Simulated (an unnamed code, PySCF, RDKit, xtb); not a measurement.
# C3H11BOSi: which of the isomers drawn lies lowest?, part 2 of 2

A sample of isomers of C3H11BOSi is drawn. Aim: find which of them has the lowest free energy at 298.15 K, then its properties. The sample is small against all isomers, and the most stable one of this formula need not be in it.

xtb, the unnamed code and PySCF; isolated molecules. The steps go on from the part before.

## (11) c722c at CCSD(T)/def2-SVP

input.yaml

```yaml
crystal:
  periodic: [false, false, false]
  atoms:
    - {symbol: C, position_ang: [2.136251, 1.346526, -3.003328]}
    - {symbol: C, position_ang: [-0.453550, 2.429557, -1.712160]}
    - {symbol: C, position_ang: [2.188882, -0.276105, 0.099308]}
    - {symbol: B, position_ang: [-0.250944, -0.690027, -2.538903]}
    - {symbol: O, position_ang: [1.282912, 0.728585, -0.273765]}
    - {symbol: Si, position_ang: [0.696742, 0.948426, -1.838294]}
    - {symbol: H, position_ang: [-0.170912, -1.781291, -2.026197]}
    - {symbol: H, position_ang: [-0.925731, -0.620634, -3.540414]}
    - {symbol: H, position_ang: [1.771793, 1.582955, -4.016359]}
    - {symbol: H, position_ang: [2.849281, 0.510725, -3.088771]}
    - {symbol: H, position_ang: [2.687567, 2.223338, -2.623885]}
    - {symbol: H, position_ang: [-1.291457, 2.230746, -1.025703]}
    - {symbol: H, position_ang: [-0.869996, 2.686157, -2.699470]}
    - {symbol: H, position_ang: [0.097774, 3.303401, -1.328778]}
    - {symbol: H, position_ang: [3.194852, -0.113292, -0.334847]}
    - {symbol: H, position_ang: [2.293946, -0.276994, 1.196662]}
    - {symbol: H, position_ang: [1.850622, -1.285025, -0.208698]}
basis:
  gaussian:
    orbitals: def2-SVP
correlation:
  method: ccsd_t
  frozen_orbitals: {C: 1, Si: 5, O: 1, B: 1, H: 0}
```

Run with:

```
dft run input.yaml --threads 2 --pin off --max-ram 5220MiB --events-out events.jsonl --progress --plain --runs-dir runs
```

Standard output, shortened:

```text
Warning: RAYON_NUM_THREADS=2 ignored (pool sized by the plan → 2); use --threads N
Functional definition: HF
  name "HF"
[...]
1454 factors; integrals over basis functions are off by at most 1.6e-3 eV
[...]
mean field -13830.17031768 eV, -508.2493847486 hartree, gradient 6.2e-6 eV, S^2 0.000000; 0 other end points of the search recorded, 0 dependent functions left out
10 core orbitals not correlated: weight in the atoms' cores, before any rotation towards them, 1.000 or more for the frozen orbitals, at most 0.000 for the correlated occupied ones
reference -13830.17031768 eV, -508.2493847486 hartree; 18, 18 occupied and 115, 115 virtual orbitals, 1454 factors
second order -21.61514947 eV of doubles, -0.00000000 eV of singles
cycle   1  -23.04181258 eV  change    -1.4e0 eV  update   1.0e-1
[...]
cycle  10  -23.79746806 eV  change    1.6e-5 eV  update   2.4e-5
perturbative correction -0.64078361 eV, -0.0235483632 hartree
Total energy: -13854.60856934 eV, -509.1474739324 hartree
```

Run time: 87 s. Hardware: 2 threads of Intel Xeon at 2.50GHz (Skylake/Cascade Lake), shared host; peak memory 1.2 GiB.

## (12) The ranking

Energies in kcal/mol from c205a; G adds the thermal terms to the CCSD(T)/def2-SVP + MP2/def2-TZVPP - MP2/def2-SVP energy. The columns left of the relaxed level are at the tight-binding geometries.

| label | SMILES | spin | GFN2-xTB | HF/STO-3G | r2SCAN-D4/def2-SVP | B3LYP-D3(BJ)/def2-SVP | HF/def2-SVP | MP2/def2-SVP | CCSD(T)/def2-SVP + MP2/def2-TZVPP - MP2/def2-SVP | G | share at equilibrium | T1 |
| --- | --- | --- | --- | --- | --- | --- | --- | --- | --- | --- | --- | --- |
| c205a | BC[Si@@H](C)OC | singlet | 0.0 | 0.0 | 0.0 | 0.0 | 0.0 | 0.0 | 0.0 | 0.0 | 100.0 % | 0.011 |
| c722c | B[Si](C)(C)OC | singlet | 15.3 | 7.9 | 14.2 | 13.3 | 12.8 | 14.7 | 13.0 | 13.3 | < 0.1 % | 0.010 |
| c181b | BC[SiH2]COC | singlet | 35.2 | 20.4 | 40.7 | 40.6 | 42.4 | 43.0 | 45.6 | 44.6 | < 0.1 % | 0.010 |

Lowest found: c205a, `BC[Si@@H](C)OC`, a singlet. Bond lengths: C1–B4 1.537 Å, C3–O5 1.406 Å, C1–Si6 1.908 Å, C2–Si6 1.866 Å, O5–Si6 1.672 Å, B4–H7 1.210 Å, B4–H8 1.209 Å, C1–H9 1.104 Å, C1–H10 1.103 Å, Si6–H11 1.495 Å, C2–H12 1.102 Å, C2–H13 1.101 Å, C2–H14 1.102 Å, C3–H15 1.101 Å, C3–H16 1.107 Å, C3–H17 1.107 Å. Some angles: B4–C1–Si6 109.4°, C3–O5–Si6 124.9°, C1–Si6–C2 111.9°, C1–Si6–O5 108.8°, C2–Si6–O5 106.6°, C1–B4–H7 121.0°, C1–B4–H8 120.9°, B4–C1–H9 113.8°, B4–C1–H10 114.4°, Si6–C1–H9 104.0°.

```xyz
17

C     1.1625    0.9103    0.9088
C     0.2700   -0.5678   -1.6970
C     2.1792   -2.3553    1.5997
B     0.1807    2.0415    0.5628
O     1.7169   -1.8953    0.3538
Si    0.5437   -0.7234    0.1418
H    -0.7974    2.2465    1.2442
H     0.3239    2.7022   -0.4399
H     1.2264    0.6900    1.9885
H     2.1717    1.0350    0.4809
H    -0.7012   -1.1448    0.8545
H     1.1759   -0.1829   -2.1918
H     0.0219   -1.5438   -2.1423
H    -0.5562    0.1308   -1.9084
H     2.8568   -3.2079    1.4352
H     2.7421   -1.5747    2.1462
H     1.3518   -2.6969    2.2511
```

## (13) Density, orbitals and dipole (PBE0/def2-SVPD)

input.yaml

```yaml
crystal:
  periodic: [false, false, false]
  atoms:
    - symbol: C
      position_ang: [1.162497, 0.910322, 0.908834]
    - symbol: C
      position_ang: [0.269974, -0.567810, -1.697037]
    - symbol: C
      position_ang: [2.179164, -2.355299, 1.599746]
    - symbol: B
      position_ang: [0.180668, 2.041476, 0.562829]
    - symbol: O
      position_ang: [1.716866, -1.895286, 0.353846]
    - symbol: Si
      position_ang: [0.543661, -0.723395, 0.141836]
    - symbol: H
      position_ang: [-0.797438, 2.246525, 1.244174]
    - symbol: H
      position_ang: [0.323880, 2.702214, -0.439937]
    - symbol: H
      position_ang: [1.226395, 0.690049, 1.988536]
    - symbol: H
      position_ang: [2.171726, 1.034994, 0.480948]
    - symbol: H
      position_ang: [-0.701239, -1.144804, 0.854547]
    - symbol: H
      position_ang: [1.175875, -0.182939, -2.191779]
    - symbol: H
      position_ang: [0.021898, -1.543843, -2.142302]
    - symbol: H
      position_ang: [-0.556244, 0.130823, -1.908425]
    - symbol: H
      position_ang: [2.856803, -3.207913, 1.435228]
    - symbol: H
      position_ang: [2.742053, -1.574674, 2.146234]
    - symbol: H
      position_ang: [1.351766, -2.696933, 2.251127]
basis:
  gaussian: {orbitals: def2-SVPD}
hamiltonian: {xc: pbe0}
output: {forces: true, orbitals: {seedname: orbitals}}
```

Run with:

```
dft run input.yaml --threads 2 --pin off --max-ram 5220MiB --events-out events.jsonl --progress --plain --runs-dir runs
```

Standard output, shortened:

```text
Warning: RAYON_NUM_THREADS=2 ignored (pool sized by the plan → 2); use --threads N
Functional definition: PBE0
  name "PBE0"
[...]
1800 factors; their error is unknown
[...]
mean field -13875.17945293 eV, -509.9034399609 hartree, gradient 1.2e-5 eV, S^2 0.000000; 0 other end points of the search recorded, 0 dependent functions left out
[...]
reference -13875.17949492 eV, -509.9034415039 hartree; 28, 28 occupied and 187, 187 virtual orbitals, 1800 factors
[...]
Atom 12 at     0.021898    -1.543843    -2.142302 Å, force     0.007284     0.059711     0.024752 eV/Å
Atom 13 at    -0.556244     0.130823    -1.908425 Å, force     0.043842    -0.044582     0.015790 eV/Å
Atom 14 at     2.856803    -3.207913     1.435228 Å, force    -0.061479     0.073975    -0.032027 eV/Å
Atom 15 at     2.742053    -1.574674     2.146234 Å, force    -0.045610    -0.035534    -0.086025 eV/Å
Atom 16 at     1.351766    -2.696933     2.251127 Å, force     0.036955     0.036132    -0.091558 eV/Å
Dipole moment:     0.119611    -0.111355     0.121231 e Å
```

Wall time 31 s (2 threads of Intel Xeon at 2.50GHz (Skylake/Cascade Lake), shared host); peak memory 0.69 GiB.

## (14) Electronic excitations (TD-PBE0/def2-SVPD)

An in-house driver calls PySCF's response routines at TD-PBE0/def2-SVPD; it has no typed input.

Standard output:

```text
coarse grid: 13880 points
cycle   1  E = -509.7276627663  dE =  2.096e-01  |g| = 6.893e-01  |ddm| = 4.986e+00
cycle   2  E = -509.6002172555  dE =  1.274e-01  |g| = 1.058e+00  |ddm| = 1.652e+00
cycle   3  E = -509.8258733230  dE = -2.257e-01  |g| = 1.363e-01  |ddm| = 1.009e+00
cycle   4  E = -509.8297697826  dE = -3.896e-03  |g| = 3.734e-02  |ddm| = 1.730e-01
cycle   5  E = -509.8301240098  dE = -3.542e-04  |g| = 6.350e-03  |ddm| = 5.290e-02
cycle   6  E = -509.8301351251  dE = -1.112e-05  |g| = 2.093e-03  |ddm| = 1.486e-02
cycle   7  E = -509.8301363626  dE = -1.238e-06  |g| = 2.957e-04  |ddm| = 3.700e-03
final grid: 127064 points
cycle   8  E = -509.9035303276  dE = -2.481e-05  |g| = 9.708e-03  |ddm| = 8.047e-02
cycle   9  E = -509.9035123254  dE =  1.800e-05  |g| = 1.368e-02  |ddm| = 2.151e-02
cycle  10  E = -509.9035508407  dE = -3.852e-05  |g| = 1.607e-03  |ddm| = 1.208e-02
cycle  11  E = -509.9035514133  dE = -5.726e-07  |g| = 1.012e-04  |ddm| = 1.619e-03
cycle  12  E = -509.9035514157  dE = -2.352e-09  |g| = 4.605e-05  |ddm| = 2.796e-04
cycle  13  E = -509.9035514163  dE = -5.740e-10  |g| = 1.343e-05  |ddm| = 8.582e-05
converged SCF energy = -509.9035514163

Static polarisability (au): isotropic 82.866, principal 71.992 81.551 95.054

Singlet excitations
state   eV       nm        f      main configurations
  1   5.6053    221.2   0.06201   H->L 0.93
  2   5.7832    214.4   0.00113   H-2->L 0.94
  3   6.2207    199.3   0.02646   H-1->L 0.89
  4   6.6424    186.7   0.02138   H-4->L 0.38, H-5->L 0.30, H-3->L 0.21
  5   7.0875    174.9   0.00722   H-3->L 0.52, H-4->L 0.42
  6   7.2036    172.1   0.03715   H-5->L 0.54, H-3->L 0.25, H-4->L 0.12
  7   7.3915    167.7   0.00553   H->L+1 0.84, H->L+2 0.09
  8   7.7785    159.4   0.02259   H->L+3 0.86

Triplet excitations (Tamm-Dancoff, eV): 4.9848 5.0782 5.9851
```

The roots found:

| excited state | energy (eV) | strength |
| --- | --- | --- |
| 1 | 5.605 | 0.0620 |
| 2 | 5.783 | 0.0011 |
| 3 | 6.221 | 0.0265 |
| 4 | 6.642 | 0.0214 |
| 5 | 7.088 | 0.0072 |
| 6 | 7.204 | 0.0372 |
| 7 | 7.391 | 0.0055 |
| 8 | 7.779 | 0.0226 |

## (15) NMR shieldings (GIAO PBE0/pcSseg-1)

An in-house driver calls PySCF's response routines at GIAO PBE0/pcSseg-1; it has no typed input.

Standard output:

```text
coarse grid: 13880 points
cycle   1  E = -509.9531412309  dE =  2.556e-01  |g| = 7.285e-01  |ddm| = 3.425e+00
cycle   2  E = -509.8294676238  dE =  1.237e-01  |g| = 1.088e+00  |ddm| = 1.536e+00
cycle   3  E = -510.0572378613  dE = -2.278e-01  |g| = 1.378e-01  |ddm| = 1.074e+00
cycle   4  E = -510.0609975994  dE = -3.760e-03  |g| = 3.691e-02  |ddm| = 1.314e-01
cycle   5  E = -510.0613259615  dE = -3.284e-04  |g| = 6.604e-03  |ddm| = 3.525e-02
cycle   6  E = -510.0613370592  dE = -1.110e-05  |g| = 2.123e-03  |ddm| = 8.912e-03
cycle   7  E = -510.0613382605  dE = -1.201e-06  |g| = 3.198e-04  |ddm| = 2.151e-03
final grid: 127064 points
cycle   8  E = -510.1051062650  dE = -2.209e-05  |g| = 1.044e-02  |ddm| = 2.046e-02
cycle   9  E = -510.1050863909  dE =  1.987e-05  |g| = 1.476e-02  |ddm| = 1.628e-02
cycle  10  E = -510.1051284430  dE = -4.205e-05  |g| = 1.605e-03  |ddm| = 1.028e-02
cycle  11  E = -510.1051289819  dE = -5.389e-07  |g| = 1.235e-04  |ddm| = 1.392e-03
cycle  12  E = -510.1051289849  dE = -3.059e-09  |g| = 4.380e-05  |ddm| = 1.379e-04
cycle  13  E = -510.1051289854  dE = -4.475e-10  |g| = 1.339e-05  |ddm| = 4.469e-05
converged SCF energy = -510.1051289854

GIAO shielding tensors (ppm)
atom      isotropic    diamagn.    paramagn.     s11        s22        s33       span
  0 C      148.500     261.191    -112.691     90.387    159.932    195.181    104.793
  1 C      181.819     257.160     -75.341    168.794    187.285    189.378     20.585
  2 C      130.950     240.461    -109.512    103.600    106.637    182.612     79.012
  3 B       16.610     194.254    -177.644    -65.699    -17.771    133.301    199.000
  4 O      315.256     399.072     -83.816    268.176    333.514    344.078     75.902
  5 Si     349.119     882.140    -533.021    302.724    342.464    402.169     99.445
  6 H       23.823      30.239      -6.416     17.052     26.407     28.010     10.958
  7 H       23.795      30.428      -6.633     16.497     26.059     28.827     12.330
  8 H       28.604      32.603      -3.999     25.682     27.600     32.530      6.847
  9 H       29.072      32.375      -3.303     26.561     27.674     32.981      6.420
 10 H       26.321      32.045      -5.724     23.767     24.333     30.865      7.097
 11 H       30.683      31.444      -0.761     27.084     28.652     36.312      9.228
 12 H       30.784      30.606       0.177     26.350     28.171     37.829     11.480
 13 H       31.719      32.937      -1.218     27.607     29.179     38.370     10.763
 14 H       27.462      25.889       1.573     23.162     25.174     34.050     10.887
 15 H       27.662      27.999      -0.337     23.481     25.935     33.570     10.088
 16 H       27.789      28.009      -0.221     24.095     25.188     34.083      9.989
```

Isotropic shieldings, averaged over atoms that the bond graph makes equivalent (absolute, not shifts):

| atoms | shielding (ppm) |
| --- | --- |
| C1 | 148.5 |
| C2 | 181.8 |
| C3 | 130.9 |
| B4 | 16.6 |
| O5 | 315.3 |
| Si6 | 349.1 |
| H7, H8 | 23.81 |
| H9, H10 | 28.84 |
| H11 | 26.32 |
| H12, H13, H14 | 31.06 |
| H15, H16, H17 | 27.64 |

## (16) The cation at the same geometry (PBE0/def2-SVPD)

input.yaml

```yaml
basis:
  gaussian: {orbitals: def2-SVPD}
crystal:
  periodic: [false, false, false]
  atoms:
    - {symbol: C, position_ang: [1.162497, 0.910322, 0.908834]}
    - {symbol: C, position_ang: [0.269974, -0.567810, -1.697037]}
    - {symbol: C, position_ang: [2.179164, -2.355299, 1.599746]}
    - {symbol: B, position_ang: [0.180668, 2.041476, 0.562829]}
    - {symbol: O, position_ang: [1.716866, -1.895286, 0.353846]}
    - {symbol: Si, position_ang: [0.543661, -0.723395, 0.141836]}
    - {symbol: H, position_ang: [-0.797438, 2.246525, 1.244174]}
    - {symbol: H, position_ang: [0.323880, 2.702214, -0.439937]}
    - {symbol: H, position_ang: [1.226395, 0.690049, 1.988536]}
    - {symbol: H, position_ang: [2.171726, 1.034994, 0.480948]}
    - {symbol: H, position_ang: [-0.701239, -1.144804, 0.854547]}
    - {symbol: H, position_ang: [1.175875, -0.182939, -2.191779]}
    - {symbol: H, position_ang: [0.021898, -1.543843, -2.142302]}
    - {symbol: H, position_ang: [-0.556244, 0.130823, -1.908425]}
    - {symbol: H, position_ang: [2.856803, -3.207913, 1.435228]}
    - {symbol: H, position_ang: [2.742053, -1.574674, 2.146234]}
    - {symbol: H, position_ang: [1.351766, -2.696933, 2.251127]}
total_charge: 1
magnetization: {spin_polarized: true, initial_magnetization: 1}
hamiltonian: {xc: pbe0}
```

Run with:

```
dft run input.yaml --threads 2 --pin off --max-ram 5220MiB --events-out events.jsonl --progress --plain --runs-dir runs
```

Standard output, shortened:

```text
Warning: RAYON_NUM_THREADS=2 ignored (pool sized by the plan → 2); use --threads N
[... 2 set-up lines as earlier in the session ...]
[...]
1800 factors; their error is unknown
[...]
mean field -13865.35802743 eV, -509.5425092308 hartree, gradient 2.0e-5 eV, S^2 0.758598; 7 other end points of the search recorded, 0 dependent functions left out
reference -13865.35806829 eV, -509.5425107322 hartree; 28, 27 occupied and 187, 188 virtual orbitals, 1800 factors
Total energy: -13865.35806829 eV, -509.5425107322 hartree
```

Wall time 80 s (2 threads of Intel Xeon at 2.50GHz (Skylake/Cascade Lake), shared host); peak memory 0.88 GiB.

Difference from the parent: 9.82 eV.

## (17) The anion at the same geometry (PBE0/def2-SVPD)

Edit input.yaml of step 16 so:

```diff
@@ -1,3 +1 @@
-basis:
-  gaussian: {orbitals: def2-SVPD}
 crystal:
@@ -22,4 +20,12 @@
     - {symbol: H, position_ang: [1.351766, -2.696933, 2.251127]}
-total_charge: 1
-magnetization: {spin_polarized: true, initial_magnetization: 1}
-hamiltonian: {xc: pbe0}
+basis:
+  gaussian:
+    orbitals: def2-SVPD
+hamiltonian:
+  xc: {name: PBE0}
+magnetization:
+  spin_polarized: true
+  initial_magnetization: 1
+total_charge: -1
+scf:
+  lower_state_search: "off"
```

Run with:

```
dft run input.yaml --threads 2 --pin off --max-ram 5220MiB --events-out events.jsonl --progress --plain --runs-dir runs
```

Standard output, shortened:

```text
Warning: RAYON_NUM_THREADS=2 ignored (pool sized by the plan → 2); use --threads N
[... 2 set-up lines as earlier in the session ...]
[...]
1800 factors; their error is unknown
[...]
mean field -13874.79922914 eV, -509.8894669943 hartree, gradient 6.6e-6 eV, S^2 0.754186; 0 other end points of the search recorded, 0 dependent functions left out
reference -13874.79928637 eV, -509.8894690974 hartree; 29, 28 occupied and 186, 187 virtual orbitals, 1800 factors
Total energy: -13874.79928637 eV, -509.8894690974 hartree
Checks for a lower state left out: stability, starts, cluster_reference, orbital_swaps, neighbouring_geometries, increment
```

It took 24 s on 2 threads of Intel Xeon at 2.50GHz (Skylake/Cascade Lake), shared host; peak memory 0.77 GiB.

Parent less the species with the added electron: -0.38 eV. The extra electron isn't bound at this geometry, so the number measures the basis, not the molecule.

## (18) The triplet at the same geometry (PBE0/def2-SVPD)

Edit input.yaml of step 17 so:

```diff
@@ -23,9 +23,7 @@
     orbitals: def2-SVPD
+total_charge: 0
+magnetization:
+  spin_polarized: true
+  initial_magnetization: 2
 hamiltonian:
   xc: {name: PBE0}
-magnetization:
-  spin_polarized: true
-  initial_magnetization: 1
-total_charge: -1
-scf:
-  lower_state_search: "off"
```

Run with:

```
dft run input.yaml --threads 2 --pin off --max-ram 5220MiB --events-out events.jsonl --progress --plain --runs-dir runs
```

Standard output, shortened:

```text
Warning: RAYON_NUM_THREADS=2 ignored (pool sized by the plan → 2); use --threads N
[... 2 set-up lines as earlier in the session ...]
[...]
1800 factors; their error is unknown
[...]
mean field -13870.12272088 eV, -509.7176084856 hartree, gradient 2.5e-6 eV, S^2 2.005702; 6 other end points of the search recorded, 0 dependent functions left out
reference -13870.12276859 eV, -509.7176102387 hartree; 29, 27 occupied and 186, 188 virtual orbitals, 1800 factors
Total energy: -13870.12276859 eV, -509.7176102387 hartree
```

Wall time 84 s (2 threads of Intel Xeon at 2.50GHz (Skylake/Cascade Lake), shared host); peak memory 0.9 GiB.

It lies 5.06 eV above the singlet.

## (19) What came out

What follows sums up all 2 parts.

| quantity | value |
| --- | --- |
| lowest structure found | BC[Si@@H](C)OC, singlet |
| next finalist | B[Si](C)(C)OC, singlet, 13.3 kcal/mol higher in G |
| share at equilibrium, among the finalists | 100.0 % |
| funnel | 19 starts, 14 minima at GFN2-xTB, 10 screening runs, 3 relaxed, 3 ranked |
| dipole moment (PBE0/def2-SVPD) | 0.98 D |
| HOMO energy (PBE0/def2-SVPD) | -7.96 eV |
| LUMO energy (PBE0/def2-SVPD) | -1.28 eV |
| HOMO–LUMO gap (PBE0/def2-SVPD) | 6.67 eV |
| lowest excitation (TD-PBE0/def2-SVPD) | 5.61 eV (f = 0.062) |
| lowest triplet excitation, same level, Tamm-Dancoff | 4.98 eV |
| vertical ionisation energy | 9.82 eV |
| vertical electron affinity | -0.38 eV (unbound: the value depends on the basis) |
| vertical triplet less singlet | +5.06 eV |

The lowest structure found is `BC[Si@@H](C)OC`. The margin of 13.3 kcal/mol over the next finalist is beyond the usual error of the last level; it says nothing of structures that weren't ranked. GFN2-xTB, HF/STO-3G, r2SCAN-D4/def2-SVP, B3LYP-D3(BJ)/def2-SVP, HF/def2-SVP and MP2/def2-SVP already put its bonding pattern lowest among the structures in one piece. 3 minima inside the window were never screened. Lowest found is not proven lowest: the search is finite, and each finalist counts with one conformer. Only 5 drawn patterns were tried, so whole families of isomers are missing, and the result ranks this sample alone.
